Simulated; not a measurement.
# GdGe3As3: a trial structure relaxed, part 2 of 2

Where does this trial cell of GdGe3As3 go when cell and atoms are let free?

DFT PBE, scalar-relativistic, plane waves, PAW.

### Step 4. Final relaxation

The end of the coarse run is made exact in the group found at a tolerance of 0.06 Å and reduced to its primitive cell.

input.yaml

```yaml
crystal:
  lattice:
    - [5.5888632286, 0.0, 0.0]
    - [0.0, 5.5888632286, 0.0]
    - [0.0, 0.0, 5.5888632286]
  atoms:
    - { symbol: Gd, position: [0.5, 0.5, 0.5], spin: 7.57 }
    - { symbol: Ge, position: [0.0, 0.5, 0.5] }
    - { symbol: Ge, position: [0.5, 0.0, 0.5] }
    - { symbol: Ge, position: [0.5, 0.5, 0.0] }
    - { symbol: As, position: [0.5, 0.0, 0.0] }
    - { symbol: As, position: [0.0, 0.5, 0.0] }
    - { symbol: As, position: [0.0, 0.0, 0.5] }
basis:
  ecutwfc: 420
kpoints:
  mp_grid: { grid: [8, 8, 8] }
hamiltonian:
  xc: pbe
scf:
  occupations: { method: gaussian, width: 0.1 }
output:
  forces: true
  stress: true
  eigenvalues: true
  populations: true
magnetization:
  spin_polarized: true
relax:
  adjacent_minimum: "off"
  f_tol: 0.01
  max_steps: 80
  cell: { stress_tol: 0.05 }
```

Launch:

```sh
> dft run input.yaml --threads 1 --pin off --max-ram 2048MiB --backend cpu --events-out ev --progress --plain --runs-dir out
```

The log of the run:

```text
Warning: RAYON_NUM_THREADS=1 ignored (pool sized by the plan → 1); use --threads N
Gd: projections on atomic orbitals take those of the free atom [Kr 4d10] 4f7 5s2 5p6 5d1 6s2, of charge +0.00 (hamiltonian.pseudopotentials.projection_atoms); the dataset's partial waves leave at most 2.5e-4 of an orbital's norm unspanned inside its sphere
Engine: dft, aarch64-unknown-linux-gnu
Pseudopotentials: kind: paw
Pseudopotential: Gd, paw, valence charge 18, recommended cutoff 420 eV (normal), Gd.paw
Pseudopotential: Ge, paw, valence charge 14, recommended cutoff 420 eV (normal), Ge.paw
Pseudopotential: As, paw, valence charge 15, recommended cutoff 420 eV (normal), As.paw
Functional definition: PBE
  parameter kappa = 0.804
  parameter beta = 0.06672455060314922
  exchange = pbe_x(kappa = kappa, mu = beta*pi^2/3)
  correlation = pbe_c(beta = beta)
Crystal: 7 atoms, lattice volume = 174.570 Å³
Basis set: ecut = 420 eV, 3407 PW (Γ), exchange–correlation on 80×80×80 points (8 copies of the dense FFT grid, shifted against one another)
Bands: 68, of which v1, the nominal top of the filled ones, is band 53 counted from 1 (52 counted from 0)
Symmetry: 48 space group operations
Space group: Pm-3m (ITA 221), of the structure as read, at distance tolerance 5.6e-5 Å
Magnetic group: BNS 221.92 (UNI 1594), of the structure as read, at distance tolerance 5.6e-5 Å
k-points: 35 of 512
Non-local potential: Gd, projectors of the file, l = 0: 3, l = 1: 2, l = 2: 2, l = 3: 3
Non-local potential: Ge, projectors of the file, l = 0: 2, l = 1: 2, l = 2: 3, l = 3: 1
Non-local potential: As, projectors of the file, l = 0: 2, l = 1: 2, l = 2: 3, l = 3: 1
PAW form: soft (Blöchl's): semilocal exchange-correlation on the pseudo side does not see the compensation charge
PAW one-centre angular grid: Gd, 590 points (default); XC on 64 Gauss nodes
PAW one-centre angular grid: Ge, 590 points (default); XC on 64 Gauss nodes
PAW one-centre angular grid: As, 590 points (default); XC on 64 Gauss nodes
Initial density: superposition of atomic densities (chi_scale 0.1, normalization cell, long waves kept (reshape's long-wave potential 0.01 eV rms))
Starting moments: Σ|m| = 7.57 μB on 1 of 7 sites
Initial wavefunctions: pseudopotential atomic-orbital guess
Functional: x = pbe(κ = 0.804, μ = 0.2195149727645171), c = pbe(β = 0.06672455060314922)
SCF iter   1: F=—  HF=-36788.015152 eV  |F-HF|=—  |Δ(HF+E_count)|=         —  Δρ=3.48e-2 (↑3.48e-2 ↓3.39e-2)  dr2=3.60e1  dr2_m=1.20e-2  M=6.966 μB ∫|m|=7.320 μB  β_m=0.30  ethr=3.10e-3  ⟨swp⟩=5.9  Hψ=15635  notcnv=0
Mixer restart at iter 1: flushing history
preconditioner: auto → Kerker (q_TF=auto, 2.507 Å⁻¹)  [metal: Δε(μ)=0.007 eV  Ē_g=15.673 eV  σ=0.100 eV  W_gap=0.04  n_scr=32 (ndim 8)  ℏωp=23.5 eV  f_vac=0.033  D(μ)=4.43/eV (n_scr^D=26)]
spin=Collinear: Kerker preconditioning applied to the charge; magnetization (m = ρ↑ − ρ↓) channel mixes plain (no charge-response kernel on spin).
SCF iter   2: F=—  HF=-36784.803801 eV  |F-HF|=—  |Δ(HF+E_count)|=    3.21e0  Δρ=2.20e-2 (↑1.98e-2 ↓2.20e-2)  dr2=1.35e1  dr2_m=1.01e-2  M=6.773 μB ∫|m|=7.123 μB  β_m=0.46  ethr=3.10e-3  ⟨swp⟩=3.6  Hψ=8244  notcnv=0  defer=375
SCF iter   3: F=—  HF=-36782.828283 eV  |F-HF|=—  |Δ(HF+E_count)|=    1.98e0  Δρ=7.14e-3 (↑7.14e-3 ↓6.96e-3)  dr2=8.93e-1  dr2_m=1.50e-2  M=6.678 μB ∫|m|=6.962 μB  β_m=0.44  ethr=3.10e-3  ⟨swp⟩=2.9  Hψ=7314  notcnv=0  defer=397
SCF iter   4: F=—  HF=-36782.657706 eV  |F-HF|=—  |Δ(HF+E_count)|=   1.71e-1  Δρ=5.78e-3 (↑4.15e-3 ↓5.78e-3)  dr2=1.30e-1  dr2_m=1.31e-2  M=6.718 μB ∫|m|=6.980 μB  β_m=0.72  ethr=8.50e-4  ⟨swp⟩=2.7  Hψ=6224  notcnv=0  defer=398
SCF iter   5: F=—  HF=-36782.802624 eV  |F-HF|=—  |Δ(HF+E_count)|=   1.45e-1  Δρ=4.78e-3 (↑1.91e-3 ↓4.78e-3)  dr2=3.10e-2  dr2_m=1.54e-2  M=6.838 μB ∫|m|=7.062 μB  β_m=0.86  ethr=1.24e-4  ⟨swp⟩=2.2  Hψ=9385  notcnv=0  defer=396
SCF iter   6: F=—  HF=-36782.867514 eV  |F-HF|=—  |Δ(HF+E_count)|=   6.49e-2  Δρ=4.02e-3 (↑9.66e-4 ↓4.02e-3)  dr2=3.50e-2  dr2_m=7.67e-3  M=6.940 μB ∫|m|=7.119 μB  β_m=0.93  ethr=2.95e-5  ⟨swp⟩=2.0  Hψ=8892  notcnv=0  defer=393
SCF iter   7: F=—  HF=-36782.910407 eV  |F-HF|=—  |Δ(HF+E_count)|=   4.29e-2  Δρ=9.04e-4 (↑8.57e-4 ↓9.04e-4)  dr2=4.95e-3  dr2_m=1.79e-4  M=7.088 μB ∫|m|=7.196 μB  β_m=0.74  ethr=2.95e-5  ⟨swp⟩=2.0  Hψ=9119  notcnv=0  defer=398
SCF iter   8: F=—  HF=-36782.905075 eV  |F-HF|=—  |Δ(HF+E_count)|=   5.33e-3  Δρ=3.36e-4 (↑3.36e-4 ↓2.29e-4)  dr2=6.50e-4  dr2_m=3.76e-5  M=7.115 μB ∫|m|=7.213 μB  β_m=0.87  ethr=4.72e-6  ⟨swp⟩=2.0  Hψ=7763  notcnv=0  defer=387
SCF iter   9: F=—  HF=-36782.905384 eV  |F-HF|=—  |Δ(HF+E_count)|=   3.09e-4  Δρ=1.57e-4 (↑1.57e-4 ↓1.54e-4)  dr2=2.80e-4  dr2_m=1.81e-5  M=7.138 μB ∫|m|=7.227 μB  β_m=0.93  ethr=6.19e-7  ⟨swp⟩=2.0  Hψ=7544  notcnv=0  defer=387
SCF iter  10: F=—  HF=-36782.905504 eV  |F-HF|=—  |Δ(HF+E_count)|=   1.20e-4  Δρ=1.05e-4 (↑1.05e-4 ↓7.99e-5)  dr2=3.05e-5  dr2_m=1.13e-5  M=7.171 μB ∫|m|=7.252 μB  β_m=0.97  ethr=2.66e-7  ⟨swp⟩=2.0  Hψ=5831  notcnv=0  defer=387
SCF iter  11: F=—  HF=-36782.905570 eV  |F-HF|=—  |Δ(HF+E_count)|=   6.52e-5  Δρ=8.39e-5 (↑6.26e-5 ↓8.39e-5)  dr2=1.06e-5  dr2_m=7.96e-6  M=7.199 μB ∫|m|=7.275 μB  β_m=0.98  ethr=2.90e-8  ⟨swp⟩=2.3  Hψ=8465  notcnv=0  defer=387
SCF iter  12: F=—  HF=-36782.905622 eV  |F-HF|=—  |Δ(HF+E_count)|=   5.25e-5  Δρ=5.87e-5 (↑5.87e-5 ↓5.38e-5)  dr2=9.36e-7  dr2_m=4.98e-6  M=7.217 μB ∫|m|=7.293 μB  β_m=0.99  ethr=1.01e-8  ⟨swp⟩=2.5  Hψ=8512  notcnv=0  defer=387
SCF iter  13: F=—  HF=-36782.905664 eV  |F-HF|=—  |Δ(HF+E_count)|=   4.15e-5  Δρ=4.40e-5 (↑4.40e-5 ↓3.95e-5)  dr2=2.18e-6  dr2_m=2.61e-6  M=7.239 μB ∫|m|=7.313 μB  β_m=1.00  ethr=8.91e-10  ⟨swp⟩=3.0  Hψ=9750  notcnv=0  defer=387
SCF iter  14: F=—  HF=-36782.905681 eV  |F-HF|=—  |Δ(HF+E_count)|=   1.76e-5  Δρ=3.31e-5 (↑3.31e-5 ↓3.10e-5)  dr2=1.64e-6  dr2_m=1.39e-6  M=7.250 μB ∫|m|=7.324 μB  β_m=0.98  ethr=8.91e-10  ⟨swp⟩=3.0  Hψ=8985  notcnv=0  defer=387
SCF iter  15: F=—  HF=-36782.905693 eV  |F-HF|=—  |Δ(HF+E_count)|=   1.19e-5  Δρ=2.17e-5 (↑2.17e-5 ↓2.07e-5)  dr2=4.50e-7  dr2_m=6.48e-7  M=7.262 μB ∫|m|=7.335 μB  β_m=0.95  ethr=8.91e-10  ⟨swp⟩=3.0  Hψ=9001  notcnv=0  defer=387
SCF iter  16: F=—  HF=-36782.905700 eV  |F-HF|=—  |Δ(HF+E_count)|=   7.19e-6  Δρ=7.78e-6 (↑7.78e-6 ↓7.20e-6)  dr2=1.58e-7  dr2_m=7.07e-8  M=7.276 μB ∫|m|=7.348 μB  β_m=0.97  ethr=4.29e-10  ⟨swp⟩=3.0  Hψ=9748  notcnv=0  defer=387
SCF iter  17: F=-36782.905701 eV  HF=-36782.905701 eV  |F-HF|=3.39e-8  |Δ(HF+E_count)|=   9.83e-7  Δρ=3.61e-6 (↑2.22e-6 ↓3.61e-6)  dr2=4.40e-8  dr2_m=5.88e-9  M=7.281 μB ∫|m|=7.353 μB  ethr=9.52e-11  ⟨swp⟩=9.9  Hψ=24412  notcnv=0
SCF 1 converged in 17 iterations: F = -36782.905701 eV  dr2 = 4.40e-8
relax step   1: F+E_penalty+E_count = -36782.90570118 eV  Δ(F+E_penalty+E_count) = +0.000e0 eV  max|allowed force component| = 3.674e-29 eV/Å  Δτ_max = 0.0000 Å  P = +0.286 GPa  Ω = 174.570 Å³  (17 SCF iters, dr2 threshold 1.00e-7 eV, accepted)
[... 17 lines left out ...]
relax step   2: F+E_penalty+E_count = -36782.90603732 eV  Δ(F+E_penalty+E_count) = -3.361e-4 eV  max|allowed force component| = 1.414e-29 eV/Å  Δτ_max = 0.0000 Å  P = -0.166 GPa  Ω = 176.074 Å³  energy of the carried Pulay correction = -2.150e-4 eV  (9 SCF iters, dr2 threshold 2.05e-7 eV, accepted)
[... 13 lines left out ...]
relax step   3: F+E_penalty+E_count = -36782.90640602 eV  Δ(F+E_penalty+E_count) = -3.687e-4 eV  max|allowed force component| = 8.734e-30 eV/Å  Δτ_max = 0.0000 Å  P = -0.001 GPa  Ω = 175.520 Å³  energy of the carried Pulay correction = -1.359e-4 eV  (8 SCF iters, dr2 threshold 6.87e-8 eV, accepted)
[... 13 lines left out ...]
relax step   4: F+E_penalty+E_count = -36782.90653311 eV  Δ(F+E_penalty+E_count) = -1.271e-4 eV  max|allowed force component| = 8.884e-30 eV/Å  Δτ_max = 0.0000 Å  P = -0.001 GPa  Ω = 175.520 Å³  stress off target by 6.82e-4 GPa  SCF on the basis re-selected at this cell (its energy is not comparable with the rows above)  (8 SCF iters)
basis re-selected at this cell: Δ(F+E_penalty+E_count) = -1.271e-4 eV, ΔP = +0.000 GPa vs the last step (what re-selecting the basis moved, of the pressure what is left beyond the Pulay correction that the steps carried, after the strain that the cell walked since its last selection, with what the two solves' SCF thresholds leave and, on support functions, any second-order correction that the steps lacked; it is no measure of the basis error at this ecutwfc). This SCF's stress stands 6.82e-4 GPa from its target on what of the cell is left free (relax.cell.stress_tol is 5.00e-2 GPa) and its largest allowed force component is 8.88e-30 eV/Å (relax.f_tol is 1.00e-2 eV/Å): within both
SCF converged after 8 iterations
Magnetization: 7.2979 μB (56.1489 up, 48.8511 down)
Absolute magnetization: 7.3631 μB (∫|ρ↑−ρ↓|, with the PAW one-centre terms)
Spin contamination: 0.0863 ħ² per cell (⟨S²⟩ above its minimum at these occupations)
Per-site moments (μB) at R_I (Å): [(6.870755555846707, 1.154788428080238), (-0.008003420943604326, 1.154788428080238), (-0.008003420943608673, 1.154788428080238), (-0.008003420943605727, 1.154788428080238), (0.05928850949593002, 1.154788428080238), (0.05928850949592903, 1.154788428080238), (0.05928850949593176, 1.154788428080238)]
Free energy (F): -36782.906533 eV
Harris-Foulkes:  -36782.906533 eV  (|F-HF|=2.11e-10)
Internal energy: -36782.866080 eV  (E = F + TS)
E sigma→0 (E₀):  -36782.886306 eV
Entropy (-TS):   -0.040453 eV (-5.779 meV/atom)
Fermi energy:    8.672627 eV
--- Per-component energies (eV) ---
  E_band       = -1268.617808
  E_kinetic    = 1038.463130
  E_local      = -15086.422590  (includes V_loc(G=0)·N_el)
  E_nonlocal   = -474.540026
  E_hartree    = 7130.874803
  E_xc         = -694.441731
  E_vxc        = -679.709558  (∫ρ·V_xc dr)
  E_paw        = -18004.180260  (= ΣΔE_a)
  E_vpaw       = -328.159065  (= ΣTr[D̂ρ^β])
  E_aug_tail   = 0.000869  (compensation charges beyond the density's cutoff)
  E_ewald      = -10692.620275
  E_smearing   = -0.040453  (= −TS)
  E_closure    = 0.000000  (closes the sum)
  Σ components = -36782.906533   (vs F -36782.906533, Δ=0.00e0)
--- Forces (eV/Å), atoms counted from 1 ---
  atom   1  Gd     0.00000000    -0.00000000    -0.00000000
  atom   2  Ge     0.00000000    -0.00000000    -0.00000000
  atom   3  Ge    -0.00000000     0.00000000     0.00000000
  atom   4  Ge    -0.00000000     0.00000000     0.00000000
  atom   5  As     0.00000000     0.00000000     0.00000000
  atom   6  As     0.00000000    -0.00000000    -0.00000000
  atom   7  As    -0.00000000     0.00000000     0.00000000
  max |Σ_I F_I| component: 1.14e-29 eV/Å
--- Stress (GPa, compression-positive) ---
       -0.000682       0.000000      -0.000000
        0.000000      -0.000682       0.000000
       -0.000000       0.000000      -0.000682
  P = ⅓ Tr σ = -0.0007 GPa (-0.007 kbar)
--- Band table (eV; the first three rows and the last of 70) ---
  k-point 0 ↑: bands = ["-35.8838", "-27.0201", "-27.0201", "-27.0188", "-27.0131", "-27.0131", "-27.0131", "-26.9850", "-26.9850", "-26.9850", "-26.9830", "-26.9830", "-26.9830", "-26.9766", "-26.9757", "-26.9757", "-15.5969", "-15.5969", "-15.5877", "-15.5788", "-15.5788", "-15.5788", "-15.5316", "-15.5316", "-15.5311", "-15.5311", "-15.5311", "-15.5300", "-15.5207", "-15.5207", "-15.5207", "-13.4427", "-13.4427", "-13.4427", "-3.4386", "-1.6793", "-1.6793", "1.9755", "1.9755", "2.7292", "4.3238", "4.3238", "4.3238", "4.5990", "4.5990", "4.5990", "4.6633", "4.6774", "4.6774", "4.6774", "5.8107", "5.8107", "5.8107", "8.7829", "8.7829", "8.7829", "9.7589", "9.7589", "9.7589", "10.4090", "10.4090", "10.4090", "12.7762", "12.7762", "13.6663", "14.8737", "14.8737", "14.8737"]
[... 3 lines left out ...]
--- Relaxed structure (3 steps of the walk, 3 accepted, 1 SCFs on fresh bases) ---
  F+E_penalty+E_count = -36782.90653311 eV   max|allowed force component| = 8.884e-30 eV/Å   (the final SCF, on the basis selected at the relaxed cell)
  cell:  # Å, volume = 175.5195 Å³
    - [5.598974196752669, 1.6851887013388314e-34, -9.629649721936178e-35]
    - [4.49383653690355e-34, 5.598974196752669, -3.209883240645393e-35]
    - [-2.5679065925163143e-34, -3.209883240645393e-35, 5.598974196752669]
  atoms:
    - { symbol: Gd, position: [0.5, 0.5, 0.5] }
    - { symbol: Ge, position: [-4.812847413463017e-47, 0.5, 0.5] }
    - { symbol: Ge, position: [0.5, -9.93549346748761e-38, 0.5] }
    - { symbol: Ge, position: [0.5, 0.5, -5.76899620682297e-38] }
    - { symbol: As, position: [0.5, -3.68574757658858e-37, 7.691994943126971e-38] }
    - { symbol: As, position: [8.97399406311624e-38, 0.5, -1.2819991582325232e-38] }
    - { symbol: As, position: [-4.4869970865729726e-38, -5.0318466914725475e-37, 0.5] }
--- Löwdin populations: 7 sites ---
  site symbol       q [e]    m [muB]
     0     Gd     17.7330     7.0089
     1     Ge     14.0368    -0.0111
     2     Ge     14.0368    -0.0111
     3     Ge     14.0368    -0.0111
     4     As     14.9845     0.1053
     5     As     14.9845     0.1053
     6     As     14.9845     0.1053
  spilling = 0.001934 (of n_electrons = 105.000000)
```

It took 4.5 min on 1 thread of Arm Neoverse V2, shared host; peak memory 0.87 GiB.

The steps of the relaxation:

| step | E - E(step 1) (eV/cell) | largest force component (eV/Å) | pressure (GPa) | volume (Å³) |
| --- | --- | --- | --- | --- |
| 1 | 0.0000 | 0.0000 | 0.29 | 174.57 |
| 2 | -0.0003 | 0.0000 | -0.17 | 176.07 |
| 3 | -0.0007 | 0.0000 | 0.00 | 175.52 |
| 4 | -0.0008 | 0.0000 | 0.00 | 175.52 |

Step 1 is the start. Step 4 repeats the geometry before it on a plane-wave basis chosen anew for that cell, so its energy need not be comparable with the rows above.

|  | before | after | change |
| --- | --- | --- | --- |
| a (Å) | 5.589 | 5.599 | +0.2 % |
| b (Å) | 5.589 | 5.599 | +0.2 % |
| c (Å) | 5.589 | 5.599 | +0.2 % |
| volume (Å³/atom) | 24.94 | 25.07 | +0.5 % |
| shortest distance (Å) | 2.794 | 2.799 | +0.2 % |
| space group (0.01 Å) | Pm-3m | Pm-3m | same |

The run keeps the 48 symmetry operations of the start, so it could not have lowered the symmetry.

Per atom:

| atom | moment in the atom's sphere (μB) | Löwdin electrons |
| --- | --- | --- |
| Gd1 | 6.87 | 17.73 |
| Ge2 | -0.01 | 14.04 |
| Ge3 | -0.01 | 14.04 |
| Ge4 | -0.01 | 14.04 |
| As5 | 0.06 | 14.98 |
| As6 | 0.06 | 14.98 |
| As7 | 0.06 | 14.98 |

The Löwdin counts miss 0.20 of the 105 electrons, which the atomic orbitals do not span, so they are no charges.

### Step 5. What came out

The summary covers parts 1 to 2. Changes of volume or cell count from the first structure of part 1.

```
                              quantity                                                                      value
symmetry at the end (tolerance 0.05 Å)                                                space group Pm-3m (No. 221)
                     conventional cell  a = 5.599 Å, b = 5.599 Å, c = 5.599 Å, α = 90.00°, β = 90.00°, γ = 90.00°
                                volume                                                              25.07 Å³/atom
              energy over the elements                                                              +0.38 eV/atom
                       gap on the mesh                                                               none (metal)
                          total moment                                                               7.30 μB/cell
```

In words: The space group Pm-3m (No. 221) is kept, and the volume per atom grows by 2.1 % from the first guess. With a positive formation energy it can't be a ground state. No finished test with a distortion of lower symmetry is shown, so the end may be a saddle point. Spin-orbit coupling is left out for Gd. The open f shell has no Hubbard U here, which places its levels poorly. Other magnetic orders were not searched.
